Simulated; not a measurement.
# Pb2ClO2: one candidate structure

Where does Pb2ClO2 go from the start given, YAl2Si2 type (P-3m1, No. 164)?

Program: an electronic-structure code. Level of theory: DFT PBE, scalar-relativistic, plane waves, PAW. These are calculated values, not measurements.

**1. Starting point**

It takes space group P-3m1 (No. 164, trigonal). Conventional cell: a = 4.258 Å, b = 4.258 Å, c = 6.680 Å, α = 90.00°, β = 90.00°, γ = 120.00°. Pb (site symmetry 3m) has 4 O at 2.54 to 2.57 Å and 3 Pb at 3.12 Å and 3 Cl at 3.42 Å in its first shell of neighbours. Cl (site symmetry -3m) has 6 O at 3.01 Å and 6 Pb at 3.42 Å in its first shell of neighbours. O (site symmetry 3m) has 4 Pb at 2.54 to 2.57 Å in its first shell of neighbours.

Coordinates:

```xyz
5
Lattice="4.2580 0.0000 0.0000 -2.1290 3.6876 0.0000 0.0000 0.0000 6.6799" Properties=species:S:1:pos:R:3 pbc="T T T"
Pb    0.0000    2.4584    4.3045
Pb    2.1290    1.2292    2.3754
Cl    0.0000    0.0000    0.0000
O     0.0000    2.4584    1.7361
O     2.1290    1.2292    4.9438
```

**2. A first look at the start**

File input.yaml:

```yaml
crystal:
  lattice:
    - [4.2580405344, 0.0, 0.0]
    - [-2.1290202672, 3.6875712731, 0.0]
    - [0.0, 0.0, 6.6798938814]
  atoms:
    - { symbol: Pb, position: [0.3333333333, 0.6666666667, 0.6444] }
    - { symbol: Pb, position: [0.6666666667, 0.3333333333, 0.3556] }
    - { symbol: Cl, position: [0.0, 0.0, 0.0] }
    - { symbol: O, position: [0.3333333333, 0.6666666667, 0.2599] }
    - { symbol: O, position: [0.6666666667, 0.3333333333, 0.7401] }
basis:
  ecutwfc: 420
kpoints:
  mp_grid: { grid: [6, 6, 4] }
hamiltonian:
  xc: pbe
scf:
  occupations: { method: gaussian, width: 0.1 }
  lower_state_search: "off"
output:
  forces: true
  stress: true
  eigenvalues: true
```

Run with:

```sh
dft run input.yaml --threads 1 --pin off --max-ram 2560MiB --backend cpu --events-out ev --progress --plain --runs-dir out
```

Output (excerpt; [...] marks lines left out):

```text
[...]
SCF converged after 9 iterations
Free energy (F): -26023.787156 eV
[...]
E sigma→0 (E₀):  -26023.773185 eV
Entropy (-TS):   -0.027941 eV (-5.588 meV/atom)
Fermi energy:    6.637302 eV
[...]
--- Forces (eV/Å), atoms counted from 1 ---
  atom   1  Pb     0.00000000     0.00000000     3.24344231
  atom   2  Pb    -0.00000000    -0.00000000    -3.24344231
  atom   3  Cl     0.00000000    -0.00000000     0.00000000
  atom   4  O      0.00000000     0.00000000     1.94887781
  atom   5  O     -0.00000000    -0.00000000    -1.94887781
[...]
--- Stress (GPa, compression-positive) ---
        0.829603       0.000000       0.000000
        0.000000       0.829603       0.000000
        0.000000       0.000000      -0.978848
  P = ⅓ Tr σ = 0.2268 GPa (2.268 kbar)
--- Band table (eV; the first three rows and the last of 24) ---
[...]
```

Wall time 5.6 s (1 thread of Arm Neoverse V1, shared host); peak memory 0.37 GiB.

Read-out: pressure 0.2 GPa, largest force 3.24 eV/Å, gap on this mesh none (metal). Stress or forces are large, so a loose relaxation on a coarse mesh comes first.

**3. A loose first relaxation**

Edit input.yaml of step 2 so:

```diff
@@ -24 +24,6 @@
   eigenvalues: true
+relax:
+  adjacent_minimum: "off"
+  f_tol: 0.04
+  max_steps: 70
+  cell: { stress_tol: 0.4 }
```

Run with:

```sh
dft run input.yaml --threads 1 --pin off --max-ram 2560MiB --backend cpu --events-out ev --progress --plain --runs-dir out
```

Output:

```text
Warning: RAYON_NUM_THREADS=1 ignored (pool sized by the plan → 1); use --threads N
Engine: dft, aarch64-unknown-linux-gnu
Pseudopotentials: kind: paw
Pseudopotential: Pb, paw, valence charge 14, recommended cutoff 420 eV (normal), Pb.paw
Pseudopotential: Cl, paw, valence charge 7, recommended cutoff 420 eV (normal), Cl.paw
Pseudopotential: O, paw, valence charge 6, recommended cutoff 420 eV (normal), O.paw
Functional definition: PBE
  parameter kappa = 0.804
  parameter beta = 0.06672455060314922
  exchange = pbe_x(kappa = kappa, mu = beta*pi^2/3)
  correlation = pbe_c(beta = beta)
Crystal: 5 atoms, lattice volume = 104.887 Å³
Basis set: ecut = 420 eV, 2033 PW (Γ), exchange–correlation on 60×60×90 points (8 copies of the dense FFT grid, shifted against one another)
Bands: 29, of which v1, the nominal top of the filled ones, is band 24 counted from 1 (23 counted from 0)
Symmetry: 12 space group operations
Space group: P-3m1 (ITA 164), of the structure as read, at distance tolerance 4.7e-5 Å
k-points: 24 of 144
Non-local potential: Pb, projectors of the file, l = 0: 2, l = 1: 2, l = 2: 2, l = 3: 2
Non-local potential: Cl, projectors of the file, l = 0: 2, l = 1: 2, l = 2: 2
Non-local potential: O, projectors of the file, l = 0: 2, l = 1: 2, l = 2: 1
PAW form: soft (Blöchl's): semilocal exchange-correlation on the pseudo side does not see the compensation charge
PAW one-centre angular grid: Pb, 590 points (default); XC on 64 Gauss nodes
PAW one-centre angular grid: Cl, 110 points (default); XC on 64 Gauss nodes
PAW one-centre angular grid: O, 110 points (default); XC on 64 Gauss nodes
Initial density: superposition of atomic densities (neutral atoms: chi_scale 0, normalization atom), corrected by the library's trained network
Initial wavefunctions: pseudopotential atomic-orbital guess
Functional: x = pbe(κ = 0.804, μ = 0.2195149727645171), c = pbe(β = 0.06672455060314922)
SCF iter   1: F=—  HF=-26023.796790 eV  |F-HF|=—  |Δ(HF+E_count)|=         —  Δρ=6.92e-3  dr2=4.95e-2  ethr=1.77e-3  ⟨swp⟩=7.5  Hψ=3230  notcnv=0
preconditioner: auto → LDOS  [metal: Δε(μ)=0.004 eV  Ē_g=13.833 eV  σ=0.100 eV  W_gap=0.02  n_scr=22 (ndim 8)  ℏωp=24.9 eV  f_vac=0.039  D(μ)=5.52/eV (n_scr^D=42)  β→1.0]
SCF iter   2: F=—  HF=-26023.787715 eV  |F-HF|=—  |Δ(HF+E_count)|=   9.08e-3  Δρ=1.98e-3  dr2=3.40e-3  ethr=1.05e-4  ⟨swp⟩=2.2  Hψ=1464  notcnv=0
SCF iter   3: F=—  HF=-26023.787346 eV  |F-HF|=—  |Δ(HF+E_count)|=   3.69e-4  Δρ=9.51e-4  dr2=8.17e-4  ethr=7.22e-6  ⟨swp⟩=2.0  Hψ=1223  notcnv=0  defer=4
SCF iter   4: F=—  HF=-26023.787246 eV  |F-HF|=—  |Δ(HF+E_count)|=   1.01e-4  Δρ=3.99e-4  dr2=4.62e-4  ethr=1.74e-6  ⟨swp⟩=2.0  Hψ=1213  notcnv=0  defer=2
SCF iter   5: F=—  HF=-26023.787169 eV  |F-HF|=—  |Δ(HF+E_count)|=   7.67e-5  Δρ=1.94e-4  dr2=1.18e-4  ethr=9.82e-7  ⟨swp⟩=2.3  Hψ=1220  notcnv=0  defer=4
SCF iter   6: F=—  HF=-26023.787150 eV  |F-HF|=—  |Δ(HF+E_count)|=   1.95e-5  Δρ=1.16e-4  dr2=4.09e-5  ethr=2.52e-7  ⟨swp⟩=1.2  Hψ=737  notcnv=0  defer=4
SCF iter   7: F=—  HF=-26023.787157 eV  |F-HF|=—  |Δ(HF+E_count)|=   7.10e-6  Δρ=4.53e-5  dr2=4.61e-6  ethr=8.71e-8  ⟨swp⟩=1.1  Hψ=675  notcnv=0  defer=4
SCF iter   8: F=—  HF=-26023.787156 eV  |F-HF|=—  |Δ(HF+E_count)|=   7.04e-7  Δρ=8.66e-6  dr2=1.19e-7  ethr=9.82e-9  ⟨swp⟩=2.6  Hψ=1117  notcnv=0  defer=4
SCF iter   9: F=-26023.787156 eV  HF=-26023.787156 eV  |F-HF|=5.35e-10  |Δ(HF+E_count)|=   4.96e-9  Δρ=9.92e-7  dr2=6.09e-10  ethr=2.13e-10  ⟨swp⟩=8.6  Hψ=3008  notcnv=0
SCF 1 converged in 9 iterations: F = -26023.787156 eV  dr2 = 6.09e-10
relax step   1: F+E_penalty+E_count = -26023.78715594 eV  Δ(F+E_penalty+E_count) = +0.000e0 eV  max|allowed force component| = 3.243e0 eV/Å  Δτ_max = 0.0000 Å  P = +0.227 GPa  Ω = 104.887 Å³  (9 SCF iters, dr2 threshold 1.00e-7 eV, accepted)
Crystal: 5 atoms, lattice volume = 105.514 Å³
Basis set: ecut = 420 eV, 2057 PW (Γ), exchange–correlation on 60×60×90 points (8 copies of the dense FFT grid, shifted against one another)
Initial density: handed on by an earlier stage of this run
Initial wavefunctions: those handed on with the density
iter 1 solved again at ethr=7.64e-4 eV; its pass at ethr=3.10e-3 eV (dr2=3.59e-1 eV) is discarded
SCF iter   1: F=—  HF=-26025.355307 eV  |F-HF|=—  |Δ(HF+E_count)|=         —  Δρ=1.64e-2  dr2=3.53e-1  ethr=7.64e-4  ⟨swp⟩=1.0  Hψ=4158  notcnv=0
preconditioner: auto → LDOS  [metal: Δε(μ)=0.045 eV  Ē_g=14.087 eV  σ=0.100 eV  W_gap=0.25  n_scr=22 (ndim 8)  ℏωp=24.8 eV  f_vac=0.031  D(μ)=3.15/eV (n_scr^D=22)  β→1.0]
SCF iter   2: F=—  HF=-26025.416234 eV  |F-HF|=—  |Δ(HF+E_count)|=   6.09e-2  Δρ=1.51e-2  dr2=4.86e-1  ethr=7.51e-4  ⟨swp⟩=3.2  Hψ=1551  notcnv=0
SCF iter   3: F=—  HF=-26025.279847 eV  |F-HF|=—  |Δ(HF+E_count)|=   1.36e-1  Δρ=2.09e-3  dr2=7.62e-3  ethr=7.51e-4  ⟨swp⟩=2.7  Hψ=1539  notcnv=0  defer=24
SCF iter   4: F=—  HF=-26025.278055 eV  |F-HF|=—  |Δ(HF+E_count)|=   1.79e-3  Δρ=4.28e-4  dr2=1.56e-4  ethr=1.62e-5  ⟨swp⟩=2.0  Hψ=1177  notcnv=0  defer=24
SCF iter   5: F=—  HF=-26025.278064 eV  |F-HF|=—  |Δ(HF+E_count)|=   9.05e-6  Δρ=8.78e-5  dr2=1.75e-5  ethr=3.31e-7  ⟨swp⟩=2.0  Hψ=1230  notcnv=0  defer=24
SCF iter   6: F=—  HF=-26025.278059 eV  |F-HF|=—  |Δ(HF+E_count)|=   4.54e-6  Δρ=3.69e-5  dr2=1.93e-6  ethr=3.73e-8  ⟨swp⟩=2.0  Hψ=1160  notcnv=0  defer=24
SCF iter   7: F=-26025.278059 eV  HF=-26025.278059 eV  |F-HF|=2.57e-8  |Δ(HF+E_count)|=   1.62e-7  Δρ=6.58e-6  dr2=5.01e-8  ethr=1.06e-9  ⟨swp⟩=10.5  Hψ=3197  notcnv=0
SCF 2 converged in 7 iterations: F = -26025.278059 eV  dr2 = 5.01e-8
relax step   2: F+E_penalty+E_count = -26025.27805907 eV  Δ(F+E_penalty+E_count) = -1.491e0 eV  max|allowed force component| = 1.860e0 eV/Å  Δτ_max = 0.1998 Å  P = -1.733 GPa  Ω = 105.514 Å³  energy of the carried Pulay correction = -9.210e-4 eV  (7 SCF iters, dr2 threshold 5.00e-7 eV, accepted)
Crystal: 5 atoms, lattice volume = 104.000 Å³
Basis set: ecut = 420 eV, 2021 PW (Γ), exchange–correlation on 60×60×90 points (8 copies of the dense FFT grid, shifted against one another)
iter 1 solved again at ethr=5.67e-4 eV; its pass at ethr=3.10e-3 eV (dr2=2.67e-1 eV) is discarded
SCF iter   1: F=—  HF=-26026.355417 eV  |F-HF|=—  |Δ(HF+E_count)|=         —  Δρ=1.80e-2  dr2=2.66e-1  ethr=5.67e-4  ⟨swp⟩=1.0  Hψ=4002  notcnv=0
preconditioner: auto → LDOS  [metal: Δε(μ)=0.038 eV  Ē_g=14.391 eV  σ=0.100 eV  W_gap=0.21  n_scr=22 (ndim 8)  ℏωp=25.0 eV  f_vac=0.036  D(μ)=2.41/eV (n_scr^D=22)  β→1.0]
SCF iter   2: F=—  HF=-26026.407838 eV  |F-HF|=—  |Δ(HF+E_count)|=   5.24e-2  Δρ=1.41e-2  dr2=4.12e-1  ethr=5.66e-4  ⟨swp⟩=3.0  Hψ=1507  notcnv=0
SCF iter   3: F=—  HF=-26026.290599 eV  |F-HF|=—  |Δ(HF+E_count)|=   1.17e-1  Δρ=1.31e-3  dr2=2.68e-3  ethr=5.66e-4  ⟨swp⟩=2.5  Hψ=1492  notcnv=0  defer=18
SCF iter   4: F=—  HF=-26026.290454 eV  |F-HF|=—  |Δ(HF+E_count)|=   1.46e-4  Δρ=3.98e-4  dr2=2.64e-4  ethr=5.71e-6  ⟨swp⟩=2.3  Hψ=1271  notcnv=0  defer=18
SCF iter   5: F=—  HF=-26026.290420 eV  |F-HF|=—  |Δ(HF+E_count)|=   3.39e-5  Δρ=1.24e-4  dr2=2.50e-5  ethr=5.63e-7  ⟨swp⟩=2.6  Hψ=1219  notcnv=0  defer=18
SCF iter   6: F=—  HF=-26026.290416 eV  |F-HF|=—  |Δ(HF+E_count)|=   4.06e-6  Δρ=3.38e-5  dr2=2.14e-6  ethr=5.32e-8  ⟨swp⟩=2.9  Hψ=1210  notcnv=0  defer=18
SCF iter   7: F=-26026.290415 eV  HF=-26026.290415 eV  |F-HF|=2.06e-9  |Δ(HF+E_count)|=   4.41e-7  Δρ=7.58e-6  dr2=4.21e-8  ethr=1.06e-9  ⟨swp⟩=10.4  Hψ=3114  notcnv=0
SCF 3 converged in 7 iterations: F = -26026.290415 eV  dr2 = 4.21e-8
relax step   3: F+E_penalty+E_count = -26026.29041529 eV  Δ(F+E_penalty+E_count) = -1.012e0 eV  max|allowed force component| = 1.416e0 eV/Å  Δτ_max = 0.1926 Å  P = -1.615 GPa  Ω = 104.000 Å³  energy of the carried Pulay correction = +1.311e-3 eV  (7 SCF iters, dr2 threshold 5.00e-7 eV, accepted)
[... from here on, the SCF cycles and remarks between the steps are left out ...]
relax step   4: F+E_penalty+E_count = -26026.80649115 eV  Δ(F+E_penalty+E_count) = -5.161e-1 eV  max|allowed force component| = 7.380e-1 eV/Å  Δτ_max = 0.1950 Å  P = -0.999 GPa  Ω = 102.593 Å³  energy of the carried Pulay correction = +3.415e-3 eV  (6 SCF iters, dr2 threshold 5.00e-7 eV, accepted)
relax step   5: F+E_penalty+E_count = -26027.00792008 eV  Δ(F+E_penalty+E_count) = -2.014e-1 eV  max|allowed force component| = 1.383e-1 eV/Å  Δτ_max = 0.1901 Å  P = +0.393 GPa  Ω = 101.809 Å³  energy of the carried Pulay correction = +4.600e-3 eV  (8 SCF iters, dr2 threshold 5.00e-7 eV, accepted)
relax step   6: F+E_penalty+E_count = -26027.05319900 eV  Δ(F+E_penalty+E_count) = -4.528e-2 eV  max|allowed force component| = 5.934e-2 eV/Å  Δτ_max = 0.0415 Å  P = -0.092 GPa  Ω = 103.648 Å³  energy of the carried Pulay correction = +1.834e-3 eV  (8 SCF iters, dr2 threshold 5.00e-7 eV, accepted)
relax step   7: F+E_penalty+E_count = -26027.06410352 eV  Δ(F+E_penalty+E_count) = -1.090e-2 eV  max|allowed force component| = 5.847e-2 eV/Å  Δτ_max = 0.0467 Å  P = +0.001 GPa  Ω = 104.011 Å³  energy of the carried Pulay correction = +1.296e-3 eV  (7 SCF iters, dr2 threshold 5.00e-7 eV, accepted)
relax step   8: F+E_penalty+E_count = -26027.06466615 eV  Δ(F+E_penalty+E_count) = -5.626e-4 eV  max|allowed force component| = 1.164e-2 eV/Å  Δτ_max = 0.0065 Å  P = -0.097 GPa  Ω = 103.927 Å³  energy of the carried Pulay correction = +1.420e-3 eV  (6 SCF iters, dr2 threshold 2.14e-7 eV, accepted)
relax step   9: F+E_penalty+E_count = -26027.07977015 eV  Δ(F+E_penalty+E_count) = -1.510e-2 eV  max|allowed force component| = 1.153e-2 eV/Å  Δτ_max = 0.0000 Å  P = +0.062 GPa  Ω = 103.927 Å³  stress off target by 5.25e-1 GPa  SCF on the basis re-selected at this cell (its energy is not comparable with the rows above)  (7 SCF iters)
relax step  10: F+E_penalty+E_count = -26027.08152600 eV  Δ(F+E_penalty+E_count) = -1.756e-3 eV  max|allowed force component| = 1.133e-2 eV/Å  Δτ_max = 0.0120 Å  P = -0.052 GPa  Ω = 104.312 Å³  energy of the carried Pulay correction = -6.096e-4 eV  (6 SCF iters, dr2 threshold 5.00e-7 eV, accepted)
iter 1 solved again at ethr=1.15e-7 eV; its pass at ethr=3.10e-3 eV (dr2=5.40e-5 eV) is discarded
SCF iter   1: F=—  HF=-26027.082179 eV  |F-HF|=—  |Δ(HF+E_count)|=         —  Δρ=6.69e-5  dr2=6.00e-7  ethr=1.15e-7  ⟨swp⟩=3.8  Hψ=5153  notcnv=0
preconditioner: auto → LDOS  [metal: Δε(μ)=0.015 eV  Ē_g=14.777 eV  σ=0.100 eV  W_gap=0.08  n_scr=22 (ndim 8)  ℏωp=24.9 eV  f_vac=0.051  D(μ)=6.24/eV (n_scr^D=66)  β→1.0]
SCF iter   2: F=—  HF=-26027.082232 eV  |F-HF|=—  |Δ(HF+E_count)|=   5.26e-5  Δρ=1.82e-5  dr2=3.13e-7  ethr=1.28e-9  ⟨swp⟩=2.0  Hψ=1267  notcnv=0
SCF iter   3: F=—  HF=-26027.082231 eV  |F-HF|=—  |Δ(HF+E_count)|=   1.21e-7  Δρ=7.35e-6  dr2=8.41e-8  ethr=6.66e-10  ⟨swp⟩=2.0  Hψ=1227  notcnv=0
SCF iter   4: F=—  HF=-26027.082231 eV  |F-HF|=—  |Δ(HF+E_count)|=   4.42e-8  Δρ=4.56e-6  dr2=3.13e-8  ethr=1.79e-10  ⟨swp⟩=2.8  Hψ=1243  notcnv=0
SCF iter   5: F=—  HF=-26027.082231 eV  |F-HF|=—  |Δ(HF+E_count)|=   6.31e-9  Δρ=3.30e-6  dr2=1.23e-8  ethr=6.66e-11  ⟨swp⟩=1.0  Hψ=696  notcnv=0
SCF iter   6: F=-26027.082231 eV  HF=-26027.082231 eV  |F-HF|=5.89e-10  |Δ(HF+E_count)|=  5.31e-10  Δρ=6.75e-7  dr2=7.46e-10  ethr=6.81e-12  ⟨swp⟩=4.2  Hψ=3092  notcnv=0
SCF 11 converged in 6 iterations: F = -26027.082231 eV  dr2 = 7.46e-10
relax step  11: F+E_penalty+E_count = -26027.08223143 eV  Δ(F+E_penalty+E_count) = -7.054e-4 eV  max|allowed force component| = 1.186e-2 eV/Å  Δτ_max = 0.0000 Å  P = -0.041 GPa  Ω = 104.312 Å³  stress off target by 9.52e-2 GPa  SCF on the basis re-selected at this cell (its energy is not comparable with the rows above)  (6 SCF iters)
basis re-selected at this cell: Δ(F+E_penalty+E_count) = -7.054e-4 eV, ΔP = +0.011 GPa vs the last step (what re-selecting the basis moved, of the pressure what is left beyond the Pulay correction that the steps carried, after the strain that the cell walked since its last selection, with what the two solves' SCF thresholds leave and, on support functions, any second-order correction that the steps lacked; it is no measure of the basis error at this ecutwfc). This SCF's stress stands 9.52e-2 GPa from its target on what of the cell is left free (relax.cell.stress_tol is 4.00e-1 GPa) and its largest allowed force component is 1.19e-2 eV/Å (relax.f_tol is 4.00e-2 eV/Å): within both
SCF converged after 6 iterations
Free energy (F): -26027.082231 eV
Harris-Foulkes:  -26027.082231 eV  (|F-HF|=5.89e-10)
Internal energy: -26027.051019 eV  (E = F + TS)
E sigma→0 (E₀):  -26027.066625 eV
Entropy (-TS):   -0.031212 eV (-6.242 meV/atom)
Fermi energy:    6.715958 eV
--- Per-component energies (eV) ---
  E_band       = -154.529633
  E_kinetic    = 1081.880620
  E_local      = -3469.630297  (includes V_loc(G=0)·N_el)
  E_nonlocal   = 826.752380
  E_hartree    = 1356.938960
  E_xc         = -694.536723
  E_vxc        = -572.723435  (∫ρ·V_xc dr)
  E_paw        = -21784.854515  (= ΣΔE_a)
  E_vpaw       = -734.692418  (= ΣTr[D̂ρ^β])
  E_aug_tail   = 0.004921  (compensation charges beyond the density's cutoff)
  E_ewald      = -3343.606364
  E_smearing   = -0.031212  (= −TS)
  E_closure    = 0.000000  (closes the sum)
  Σ components = -26027.082231   (vs F -26027.082231, Δ=0.00e0)
--- Forces (eV/Å), atoms counted from 1 ---
  atom   1  Pb     0.00000000    -0.00000000    -0.00806638
  atom   2  Pb     0.00000000     0.00000000     0.00806638
  atom   3  Cl     0.00000000     0.00000000     0.00000000
  atom   4  O      0.00000000    -0.00000000    -0.01186378
  atom   5  O      0.00000000     0.00000000     0.01186378
  max |Σ_I F_I| component: 1.48e-16 eV/Å
--- Stress (GPa, compression-positive) ---
       -0.095194      -0.000000      -0.000000
       -0.000000      -0.095194      -0.000000
       -0.000000      -0.000000       0.067981
  P = ⅓ Tr σ = -0.0408 GPa (-0.408 kbar)
--- Band table (eV; the first three rows and the last of 24) ---
  k-point 0: bands = ["-10.7752", "-10.5041", "-8.9534", "-8.9534", "-8.9330", "-8.9330", "-8.9229", "-8.8464", "-8.8464", "-8.8048", "-8.8048", "-7.9960", "-7.4875", "-0.3733", "1.5459", "3.6578", "4.1722", "4.1722", "4.5441", "4.9606", "4.9606", "5.0370", "5.0370", "6.9943", "10.7357", "12.5602", "12.5602", "12.5963", "12.8170"]
  k-point 1: bands = ["-10.7706", "-10.5046", "-8.9544", "-8.9544", "-8.9327", "-8.9327", "-8.9194", "-8.8455", "-8.8455", "-8.8050", "-8.8050", "-8.0438", "-7.4510", "-0.1718", "1.2012", "3.4746", "4.1699", "4.1699", "4.9673", "4.9673", "5.0349", "5.0349", "5.1041", "6.8455", "10.5802", "12.1788", "12.1788", "12.3285", "13.2973"]
  k-point 2: bands = ["-10.7659", "-10.5052", "-8.9553", "-8.9553", "-8.9325", "-8.9325", "-8.9156", "-8.8446", "-8.8446", "-8.8053", "-8.8053", "-8.0868", "-7.4196", "0.2034", "0.6964", "3.3890", "4.1676", "4.1676", "4.9742", "4.9742", "5.0326", "5.0326", "5.6873", "6.5624", "10.4136", "11.9969", "11.9969", "12.1468", "13.5880"]
  k-point 23: bands = ["-10.6373", "-10.6373", "-8.9269", "-8.8957", "-8.8734", "-8.8734", "-8.8621", "-8.8330", "-8.8215", "-8.8215", "-8.1285", "-8.1285", "-7.1689", "-0.4919", "-0.4919", "2.2284", "3.9327", "3.9327", "4.0888", "4.6066", "4.7110", "4.7110", "6.7233", "6.7233", "11.3979", "11.6550", "11.6550", "12.3002", "12.9641"]
--- Relaxed structure (9 steps of the walk, 9 accepted, 2 SCFs on fresh bases) ---
  F+E_penalty+E_count = -26027.08223143 eV   max|allowed force component| = 1.186e-2 eV/Å   (the final SCF, on the basis selected at the relaxed cell)
  cell:  # Å, volume = 104.3115 Å³
    - [4.0424102871183125, -4.6081105747320554e-33, 1.6642147362877032e-17]
    - [-2.0212051435591563, 3.500830001164005, -8.321073681438511e-18]
    - [2.6107731348504077e-17, 5.274041325695153e-33, 7.370904838419081]
  atoms:
    - { symbol: Pb, position: [0.33333333333333326, 0.6666666666666665, 0.7029350880248949] }
    - { symbol: Pb, position: [0.6666666666666666, 0.33333333333333326, 0.29706491197510515] }
    - { symbol: Cl, position: [1.519845249421094e-34, 1.5320095762543477e-34, -8.569877863873611e-19] }
    - { symbol: O, position: [0.33333333333333326, 0.6666666666666665, 0.3798167369610009] }
    - { symbol: O, position: [0.6666666666666666, 0.33333333333333326, 0.620183263038999] }
```

Run time: 59 s. Hardware: 1 thread of Arm Neoverse V1, shared host; peak memory 0.4 GiB.

Step by step:

| step | energy from step 1 (eV/cell) | largest force component (eV/Å) | pressure (GPa) | volume (Å³) |
| --- | --- | --- | --- | --- |
| 1 | 0.0000 | 3.2434 | 0.23 | 104.89 |
| 2 | -1.4909 | 1.8596 | -1.73 | 105.51 |
| 3 | -2.5033 | 1.4158 | -1.62 | 104.00 |
| 4 | -3.0193 | 0.7380 | -1.00 | 102.59 |
| 5 | -3.2208 | 0.1383 | 0.39 | 101.81 |
| 6 | -3.2660 | 0.0593 | -0.09 | 103.65 |
| 7 | -3.2769 | 0.0585 | 0.00 | 104.01 |
| 8 | -3.2775 | 0.0116 | -0.10 | 103.93 |
| 9 | -3.2926 | 0.0115 | 0.06 | 103.93 |
| 10 | -3.2944 | 0.0113 | -0.05 | 104.31 |
| 11 | -3.2951 | 0.0119 | -0.04 | 104.31 |

Step 1 is the start. Steps 9, 11 each repeat the geometry before them on a plane-wave basis chosen anew, so the energy can jump there without any move.

|  | before | after | change |
| --- | --- | --- | --- |
| a (Å) | 4.258 | 4.042 | -5.1 % |
| b (Å) | 4.258 | 4.042 | -5.1 % |
| c (Å) | 6.680 | 7.371 | +10.3 % |
| volume (Å³/atom) | 20.98 | 20.86 | -0.5 % |
| shortest distance (Å) | 2.540 | 2.382 | -6.2 % |
| space group (0.01 Å) | P-3m1 | P-3m1 | same |

The run keeps the 12 symmetry operations of the start, so it could not have lowered the symmetry.

(Part 1 of 2 ends here.)
